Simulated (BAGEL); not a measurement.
# RI-MP2/6-31G(d) (density fitting with qzvpp-jkfit, spherical functions) run of C3H3BCl+ (SMILES ClB[c+]1cc1)

Aim: the energy change on altering one bond length of C3H3BCl+ at RI-MP2/6-31G* (density fitting with qzvpp-jkfit, spherical functions), from 2 runs. 

The results are computed with BAGEL 1.2.2.

5 further runs of the same task are left out: 4 that didn't finish, 1 set aside as unsound or not needed. Runs told in other sessions of the task aren't counted.

### 1 The system as given

C3H3BCl+ has 8 atoms, charge +1, and is taken as a singlet. SMILES: `ClB[c+]1cc1`. The shape is that of a GFN2-xTB optimisation. This is one conformer, not always the lowest.

Bond lengths: Cl1–B2 1.659 Å, B2–C3 1.574 Å, C3–C4 1.393 Å, C3–C5 1.393 Å, C4–C5 1.367 Å, B2–H6 1.169 Å, C4–H7 1.070 Å, C5–H8 1.070 Å. Some angles: Cl1–B2–C3 116.8°, B2–C3–C4 150.6°, B2–C3–C5 150.6°, C4–C3–C5 58.8°, C3–C4–C5 60.6°, C3–C5–C4 60.6°, Cl1–B2–H6 124.2°, C3–B2–H6 118.9°, C3–C4–H7 150.1°, C5–C4–H7 149.2°.

### 2 A single-point energy at RI-MP2/6-31G(d) (density fitting with qzvpp-jkfit, spherical functions)

Input file calc.json:

```json
{ "bagel" : [

{
  "title" : "molecule",
  "basis" : "6-31gs.json",
  "df_basis" : "qzvpp-jkfit",
  "angstrom" : true,
  "geometry" : [
    { "atom" : "Cl", "xyz" : [      -1.936050,       1.864430,       0.377740 ] },
    { "atom" : "B", "xyz" : [      -0.501240,       1.196030,       0.874160 ] },
    { "atom" : "C", "xyz" : [       0.050110,      -0.011530,       0.028460 ] },
    { "atom" : "C", "xyz" : [       1.019050,      -0.983260,      -0.212220 ] },
    { "atom" : "C", "xyz" : [      -0.070740,      -0.904640,      -1.034250 ] },
    { "atom" : "H", "xyz" : [       0.111140,       1.565070,       1.799330 ] },
    { "atom" : "H", "xyz" : [       1.942990,      -1.456520,       0.047050 ] },
    { "atom" : "H", "xyz" : [      -0.615260,      -1.269580,      -1.880260 ] }
  ]
},

{ "title" : "hf", "charge" : 1 },

{ "title" : "mp2", "charge" : 1, "ncore" : 9 }

]}
```

The basis set 6-31G* is read from a file made from the Basis Set Exchange's data (not shown).

Started as:

```sh
$ BAGEL_NUM_THREADS=1 BAGEL calc.json > calc.out
```

What it wrote:

```text
* using 1 threads per process

  ===============================================================
  ===============================================================

  *** Geometry ***

  { "atom" : "Cl", "xyz" : [     -3.658604,      3.523262,      0.713825 ] },
  { "atom" : "B", "xyz" : [     -0.947206,      2.260169,      1.651923 ] },
  { "atom" : "C", "xyz" : [      0.094694,     -0.021789,      0.053782 ] },
  { "atom" : "C", "xyz" : [      1.925725,     -1.858092,     -0.401038 ] },
  { "atom" : "C", "xyz" : [     -0.133679,     -1.709522,     -1.954449 ] },
  { "atom" : "H", "xyz" : [      0.210024,      2.957554,      3.400241 ] },
  { "atom" : "H", "xyz" : [      3.671719,     -2.752424,      0.088912 ] },
  { "atom" : "H", "xyz" : [     -1.162673,     -2.399158,     -3.553176 ] },

  Number of auxiliary basis functions:      482

  Since a DF basis is specified, we compute 2- and 3-index integrals:
    o Being stored without compression. Storage requirement is 0.025 GB

  Number of basis functions:       80
  Number of electrons      :       43

    * METHOD: MOLECULE                             0.39

  *** RHF ***

  === Nuclear Repulsion ===
   163.1203837110

      * DIIS with orbital gradients will be used.

  === RHF iteration (6-31gs.json) ===
      0       -599.13348066          0.01087497           0.09
      1       -599.20797612          0.00303896           0.09
      2       -599.21384598          0.00109741           0.09
      3       -599.21466581          0.00017149           0.09
      4       -599.21468336          0.00007149           0.09
      5       -599.21468648          0.00001424           0.09
      6       -599.21468676          0.00000466           0.09
      7       -599.21468679          0.00000176           0.09
      8       -599.21468679          0.00000053           0.09
      9       -599.21468679          0.00000020           0.09
     10       -599.21468679          0.00000007           0.09
     11       -599.21468679          0.00000003           0.08
     12       -599.21468679          0.00000001           0.08
    * SCF iteration converged.

    * Permanent dipole moment:
           (   -1.733614,     2.034288,     0.734950) a.u.

    * METHOD: HF                                   1.35

  *** RHF ***

  === Nuclear Repulsion ===
   163.1203837110

      * DIIS with orbital gradients will be used.

  === RHF iteration (6-31gs.json) ===
      0       -599.21468679          0.00000001           0.08
    * SCF iteration converged.

    * Permanent dipole moment:
           (   -1.733614,     2.034289,     0.734950) a.u.

  === DF-MP2 calculation ===

    * freezing 9 orbitals
    * 3-index integral transformation done
    * assembly done

      MP2 correlation energy:   -0.5408925793      0.05

      MP2 total energy:       -599.7555793731

    * METHOD: MP2                                  0.24

  ===============================================================
```

It took 2.2 s on 1 thread of Arm Neoverse N1, shared host; peak memory 0.11 GiB.

### 3 The distorted shape at the same level

Input file calc.json:

```json
{ "bagel" : [

{
  "title" : "molecule",
  "basis" : "6-31gs.json",
  "df_basis" : "qzvpp-jkfit",
  "angstrom" : "true",
  "geometry" : [
    { "atom" : "Cl", "xyz" : [      -2.675230,       2.243052,       0.170316 ] },
    { "atom" : "B", "xyz" : [      -1.240420,       1.574652,       0.666736 ] },
    { "atom" : "C", "xyz" : [      -0.689070,       0.367092,      -0.178964 ] },
    { "atom" : "C", "xyz" : [       0.279870,      -0.604638,      -0.419644 ] },
    { "atom" : "C", "xyz" : [      -0.809920,      -0.526018,      -1.241674 ] },
    { "atom" : "H", "xyz" : [      -0.628040,       1.943692,       1.591906 ] },
    { "atom" : "H", "xyz" : [       1.942990,      -1.456520,       0.047050 ] },
    { "atom" : "H", "xyz" : [      -1.354440,      -0.890958,      -2.087684 ] }
  ]
},

{
  "title" : "hf",
  "charge" : 1
},

{
  "title" : "mp2",
  "charge" : 1,
  "ncore" : 9
}

]}
```

The basis set 6-31G* is read from a file made from the Basis Set Exchange's data (not shown).

Started as:

```sh
$ BAGEL_NUM_THREADS=1 BAGEL calc.json > calc.out
```

What it wrote:

```text
* using 1 threads per process

  ===============================================================
  ===============================================================

  *** Geometry ***

  { "atom" : "Cl", "xyz" : [     -5.055452,      4.238754,      0.321851 ] },
  { "atom" : "B", "xyz" : [     -2.344054,      2.975661,      1.259948 ] },
  { "atom" : "C", "xyz" : [     -1.302154,      0.693703,     -0.338193 ] },
  { "atom" : "C", "xyz" : [      0.528878,     -1.142600,     -0.793012 ] },
  { "atom" : "C", "xyz" : [     -1.530527,     -0.994030,     -2.346424 ] },
  { "atom" : "H", "xyz" : [     -1.186824,      3.673046,      3.008266 ] },
  { "atom" : "H", "xyz" : [      3.671719,     -2.752424,      0.088912 ] },
  { "atom" : "H", "xyz" : [     -2.559521,     -1.683667,     -3.945151 ] },

  Number of auxiliary basis functions:      482

  Since a DF basis is specified, we compute 2- and 3-index integrals:
    o Being stored without compression. Storage requirement is 0.025 GB

  Number of basis functions:       80
  Number of electrons      :       43

    * METHOD: MOLECULE                             0.39

  *** RHF ***

  === Nuclear Repulsion ===
   160.6997926520

      * DIIS with orbital gradients will be used.

  === RHF iteration (6-31gs.json) ===
      0       -598.98016844          0.01024425           0.09
      1       -599.05313294          0.00309975           0.09
      2       -599.05994997          0.00112117           0.09
      3       -599.06086067          0.00020523           0.09
      4       -599.06089201          0.00008946           0.09
      5       -599.06089750          0.00001985           0.09
      6       -599.06089788          0.00000553           0.09
      7       -599.06089791          0.00000200           0.09
      8       -599.06089792          0.00000076           0.09
      9       -599.06089792          0.00000033           0.09
     10       -599.06089792          0.00000011           0.09
     11       -599.06089792          0.00000004           0.09
     12       -599.06089792          0.00000002           0.09
     13       -599.06089792          0.00000001           0.09
    * SCF iteration converged.

    * Permanent dipole moment:
           (   -2.269950,     2.323142,     0.599351) a.u.

    * METHOD: HF                                   1.49

  *** RHF ***

  === Nuclear Repulsion ===
   160.6997926520

      * DIIS with orbital gradients will be used.

  === RHF iteration (6-31gs.json) ===
      0       -599.06089792          0.00000000           0.09
    * SCF iteration converged.

    * Permanent dipole moment:
           (   -2.269950,     2.323142,     0.599351) a.u.

  === DF-MP2 calculation ===

    * freezing 9 orbitals
    * 3-index integral transformation done
    * assembly done

      MP2 correlation energy:   -0.5617256378      0.06

      MP2 total energy:       -599.6226235578

    * METHOD: MP2                                  0.25

  ===============================================================
```

It took 2.3 s on 1 thread of Arm Neoverse N1, shared host; peak memory 0.11 GiB.

### 4 What came out

At RI-MP2/6-31G* (density fitting with qzvpp-jkfit, spherical functions), 9 core orbitals frozen:

```
                                                         quantity          value
                                        first shape: total energy  -599.75558 Eh
         first shape: correlation energy (9 core orbitals frozen)     -540.9 mEh
                                    distorted shape: total energy  -599.62262 Eh
     distorted shape: correlation energy (9 core orbitals frozen)     -561.7 mEh
energy change with the C4–H7 bond stretched from 1.070 to 1.926 Å       3.618 eV
```

In words: With the C4–H7 bond stretched from 1.070 to 1.926 Å the energy rises by 3.62 eV (349 kJ/mol). The first shape isn't relaxed at this level, so the change isn't measured from a minimum.
